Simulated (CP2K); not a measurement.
# UBLYP-D3(BJ)/DZVP-MOLOPT-SR-GTH (core potential) run of SiClOF2 (SMILES [O][Si](F)(F)Cl)

What is the vertical doublet–quartet gap of SiClOF2 at UBLYP-D3(BJ)/DZVP-MOLOPT-SR-GTH (core potential)? 

The results are computed with CP2K 2026.2.

4 further runs of the same task are left out: 1 that didn't finish, 3 set aside as unsound or not needed.

## Step 1: The structure to begin with

The species is SiClOF2 (5 atoms), meant as a doublet with charge 0. SMILES: `[O][Si](F)(F)Cl`. Geometry: relaxed at PBE0-D4/def2-TZVP.

Bond lengths: O1–Si2 1.641 Å, Si2–F3 1.569 Å, Si2–F4 1.569 Å, Si2–Cl5 2.005 Å. Angles: O1–Si2–F3 112.3°, O1–Si2–F4 112.3°, O1–Si2–Cl5 102.8°, F3–Si2–F4 106.3°, F3–Si2–Cl5 111.7°, F4–Si2–Cl5 111.7°.

## Step 2: The energy at UBLYP-D3(BJ)/DZVP-MOLOPT-SR-GTH (core potential)

Contents of job.inp:

```
&global
  project job
  run_type ENERGY
  print_level MEDIUM
&end global

&force_eval
  method QUICKSTEP
  &dft
    basis_set_file_name BASIS_MOLOPT
    potential_file_name GTH_POTENTIALS
    multiplicity 2
    uks T
    &qs
      method GPW
      eps_default 1.0E-10
    &end qs
    ! plane-wave cutoff in Ry
    &mgrid
      cutoff 400
      rel_cutoff 50
      ngrids 4
    &end mgrid
    &poisson
      periodic NONE
      poisson_solver MULTIPOLE
    &end poisson
    &scf
      scf_guess ATOMIC
      eps_scf 1.0E-06
      max_scf 40
      &ot
        minimizer DIIS
        preconditioner FULL_ALL
      &end ot
      &outer_scf
        eps_scf 1.0E-06
        max_scf 5
      &end outer_scf
    &end scf
    &xc
      &xc_functional BLYP
      &end xc_functional
      &vdw_potential
        potential_type PAIR_POTENTIAL
        &pair_potential
          type DFTD3(BJ)
          parameter_file_name dftd3.dat
          reference_functional BLYP
          r_cutoff 15
        &end pair_potential
      &end vdw_potential
    &end xc
    &print
      &moments
        periodic F
        reference COM
        max_moment 1
      &end moments
      &mo_cubes
        nlumo 5
        nhomo -1
        write_cube F
      &end mo_cubes
      &hirshfeld OFF
      &end hirshfeld
    &end print
  &end dft
  &subsys
    ! box in angstrom
    &cell
      abc 9.6 9.9 9.4
      periodic NONE
    &end cell
    &coord
      UNIT bohr
      O     -0.3271116     0.0920297     3.0658917
      Si     0.1341706    -0.1742327     0.0105825
      F     -0.7078914    -2.8219280    -1.0255544
      F      2.9889798     0.1405956    -0.7254659
      Cl    -1.9938500     2.6242627    -1.4036886
    &end coord
    &topology
      &center_coordinates
      &end center_coordinates
    &end topology
    &kind O
      basis_set DZVP-MOLOPT-SR-GTH-q6
      potential GTH-BLYP-q6
    &end kind
    &kind Si
      basis_set DZVP-MOLOPT-SR-GTH-q4
      potential GTH-BLYP-q4
    &end kind
    &kind F
      basis_set DZVP-MOLOPT-SR-GTH-q7
      potential GTH-BLYP-q7
    &end kind
    &kind Cl
      basis_set DZVP-MOLOPT-SR-GTH-q7
      potential GTH-BLYP-q7
    &end kind
  &end subsys
&end force_eval
```

On the command line:

```console
$ OMP_NUM_THREADS=1 cp2k.psmp -i job.inp > job.out 2>&1
```

The log of the run:

```text
CP2K| version string:                                       CP2K version 2026.2
[...]
 GLOBAL| Method name                                                        CP2K
[...]
 GLOBAL| Run type                                                         ENERGY
[...]
 DFT| Spin unrestricted (spin-polarized) Kohn-Sham calculation               UKS
 DFT| Multiplicity                                                             2
[...]
 DFT| Charge                                                                   0
[...]
 FUNCTIONAL| BECKE88:
 FUNCTIONAL| LYP:
[...]
 QS| Method:                                                                 GPW
[...]
 QS| Density cutoff [a.u.]:                                                200.0
[...]
 QS| Relative density cutoff [a.u.]:                                        25.0
[...]
                             - Atoms:                                          5
[...]
                             - Spherical basis functions:                     65
[...]
 Number of electrons:                                                         16
[...]
     1 OT DIIS     0.15E+00    1.2     0.09896390       -81.5175053710 -8.15E+01
[...]
    32 OT DIIS     0.15E+00    1.3     0.00000043       -83.4721460693 -8.65E-10
  *** SCF run converged in    32 steps ***
[...]
  Overlap energy of the core charge distribution:               0.00000003309744
  Self energy of the core charge distribution:               -214.97159824996564
  Core Hamiltonian energy:                                     58.40113463920090
  Hartree energy:                                              90.06470859059478
  Exchange-correlation energy:                                -16.95765072758122
  Dispersion energy:                                           -0.00874035467609
  Total energy:                                               -83.47214606932985
[...]
                     Mulliken Population Analysis
 #  Atom  Element  Kind  Atomic population (alpha,beta) Net charge  Spin moment
       1     O        1         3.560258     2.681060    -0.241318     0.879197
       2     Si       2         1.586260     1.618303     0.795436    -0.032043
       3     F        3         3.640688     3.634082    -0.274770     0.006605
       4     F        3         3.640649     3.633581    -0.274231     0.007068
       5     Cl       4         3.572145     3.432973    -0.005118     0.139172
 # Total charge and spin       16.000000    15.000000    -0.000000     1.000000
[...]
  Dipole moment [Debye]
    X= -0.4843376E+00 Y=  0.7149551E+00 Z= -0.9769688E+00  Total=      1.3039217
[...]
 HOMO - LUMO gap [eV] :    1.134702
 ENERGY| Total FORCE_EVAL ( QS ) energy [hartree]            -83.472146069329852
[...]
```

Wall time 93 s (1 thread of Arm Neoverse V2, shared host); peak memory 0.96 GiB.

## Step 3: The quartet

Contents of molecule.xyz:

```xyz
5

O     -0.173100     0.048700     1.622400
Si     0.071000    -0.092200     0.005600
F     -0.374600    -1.493300    -0.542700
F      1.581700     0.074400    -0.383900
Cl    -1.055100     1.388700    -0.742800
```

Contents of job.inp:

```
&GLOBAL
    PROJECT job
    RUN_TYPE ENERGY
    PRINT_LEVEL MEDIUM
&END GLOBAL

&FORCE_EVAL
    METHOD Quickstep
    &DFT
        BASIS_SET_FILE_NAME BASIS_MOLOPT
        POTENTIAL_FILE_NAME GTH_POTENTIALS
        CHARGE 0
        MULTIPLICITY 4
        LSD T
        &QS
            METHOD GPW
            EPS_DEFAULT 1.0E-10
        &END QS
        &MGRID
            CUTOFF 400
            REL_CUTOFF 50
            NGRIDS 4
        &END MGRID
        &POISSON
            PERIODIC NONE
            POISSON_SOLVER MULTIPOLE
        &END POISSON
        &SCF
            SCF_GUESS ATOMIC
            EPS_SCF 1.0E-06
            MAX_SCF 30
            &OT ON
                MINIMIZER DIIS
                PRECONDITIONER FULL_ALL
            &END OT
            &OUTER_SCF
                EPS_SCF 1.0E-06
                MAX_SCF 10
            &END OUTER_SCF
        &END SCF
        &XC
            &XC_FUNCTIONAL BLYP
            &END XC_FUNCTIONAL
            &VDW_POTENTIAL
                POTENTIAL_TYPE PAIR_POTENTIAL
                &PAIR_POTENTIAL
                    TYPE DFTD3(BJ)
                    PARAMETER_FILE_NAME dftd3.dat
                    REFERENCE_FUNCTIONAL BLYP
                    R_CUTOFF 15
                &END PAIR_POTENTIAL
            &END VDW_POTENTIAL
        &END XC
        &PRINT
            &MOMENTS
                PERIODIC F
                REFERENCE COM
                MAX_MOMENT 1
            &END MOMENTS
            &MO_CUBES
                NLUMO 1
                NHOMO -1
                WRITE_CUBE F
            &END MO_CUBES
            &HIRSHFELD OFF
            &END HIRSHFELD
        &END PRINT
    &END DFT
    &SUBSYS
        &CELL
            ABC [angstrom] 9.6 9.9 9.4
            PERIODIC NONE
        &END CELL
        &TOPOLOGY
            COORD_FILE_NAME molecule.xyz
            COORD_FILE_FORMAT XYZ
            &CENTER_COORDINATES
            &END CENTER_COORDINATES
        &END TOPOLOGY
        &KIND O
            BASIS_SET DZVP-MOLOPT-SR-GTH-q6
            POTENTIAL GTH-BLYP-q6
        &END KIND
        &KIND Si
            BASIS_SET DZVP-MOLOPT-SR-GTH-q4
            POTENTIAL GTH-BLYP-q4
        &END KIND
        &KIND F
            BASIS_SET DZVP-MOLOPT-SR-GTH-q7
            POTENTIAL GTH-BLYP-q7
        &END KIND
        &KIND Cl
            BASIS_SET DZVP-MOLOPT-SR-GTH-q7
            POTENTIAL GTH-BLYP-q7
        &END KIND
    &END SUBSYS
&END FORCE_EVAL
```

On the command line:

```console
$ OMP_NUM_THREADS=1 cp2k.psmp job.inp > job.out
```

The log of the run:

```text
CP2K| version string:                                       CP2K version 2026.2
[...]
 GLOBAL| Method name                                                        CP2K
[...]
 GLOBAL| Run type                                                         ENERGY
[...]
 DFT| Spin unrestricted (spin-polarized) Kohn-Sham calculation               UKS
 DFT| Multiplicity                                                             4
[...]
 DFT| Charge                                                                   0
[...]
 FUNCTIONAL| BECKE88:
 FUNCTIONAL| LYP:
[...]
 QS| Method:                                                                 GPW
[...]
 QS| Density cutoff [a.u.]:                                                200.0
[...]
 QS| Relative density cutoff [a.u.]:                                        25.0
[...]
                             - Atoms:                                          5
[...]
                             - Spherical basis functions:                     65
[...]
 Number of electrons:                                                         17
[...]
     1 OT DIIS     0.15E+00    1.2     0.09975949       -81.1604255875 -8.12E+01
[...]
    19 OT DIIS     0.15E+00    1.3     0.00000081       -83.1690719602 -2.59E-09
  *** SCF run converged in    19 steps ***
[...]
  Overlap energy of the core charge distribution:               0.00000003309743
  Self energy of the core charge distribution:               -214.97159824996564
  Core Hamiltonian energy:                                     58.92339953831809
  Hartree energy:                                              89.85208377924184
  Exchange-correlation energy:                                -16.96421670626894
  Dispersion energy:                                           -0.00874035466947
  Total energy:                                               -83.16907196024670
[...]
                     Mulliken Population Analysis
 #  Atom  Element  Kind  Atomic population (alpha,beta) Net charge  Spin moment
       1     O        1         3.677843     2.398487    -0.076330     1.279357
       2     Si       2         2.191712     1.424270     0.384019     0.767442
       3     F        3         3.639952     3.595090    -0.235042     0.044861
       4     F        3         3.640059     3.594868    -0.234927     0.045191
       5     Cl       4         3.850434     2.987285     0.162280     0.863149
 # Total charge and spin       17.000000    14.000000    -0.000000     3.000000
[...]
  Dipole moment [Debye]
    X= -0.9038918E+00 Y=  0.1084720E+01 Z=  0.5138746E+00  Total=      1.5025661
[...]
 HOMO - LUMO gap [eV] :    0.656338
 ENERGY| Total FORCE_EVAL ( QS ) energy [hartree]            -83.169071960246697
[...]
```

It took 64 s on 1 thread of Arm Neoverse V2, shared host; peak memory 0.96 GiB.

## Step 4: What came out

Level: UBLYP-D3(BJ)/DZVP-MOLOPT-SR-GTH (core potential).

| quantity | value |
| --- | --- |
| doublet: total energy | -83.47215 Eh |
| doublet: dipole moment | 1.30 D |
| doublet: HOMO energy (highest over α and β) | -8.18 eV |
| doublet: LUMO energy (lowest over α and β) | -7.04 eV |
| doublet: dispersion energy | -22.95 kJ/mol |
| doublet: ⟨S²⟩ | 0.753 |
| quartet: total energy | -83.16907 Eh |
| quartet: dipole moment | 1.50 D |
| quartet: HOMO energy (highest over α and β) | -0.05 eV |
| quartet: dispersion energy | -22.95 kJ/mol |
| quartet: ⟨S²⟩ | 3.758 |
| vertical energy of the quartet above the doublet | 8.247 eV |

**Reading.** At this shape the quartet lies 8.25 eV (796 kJ/mol) above the doublet.
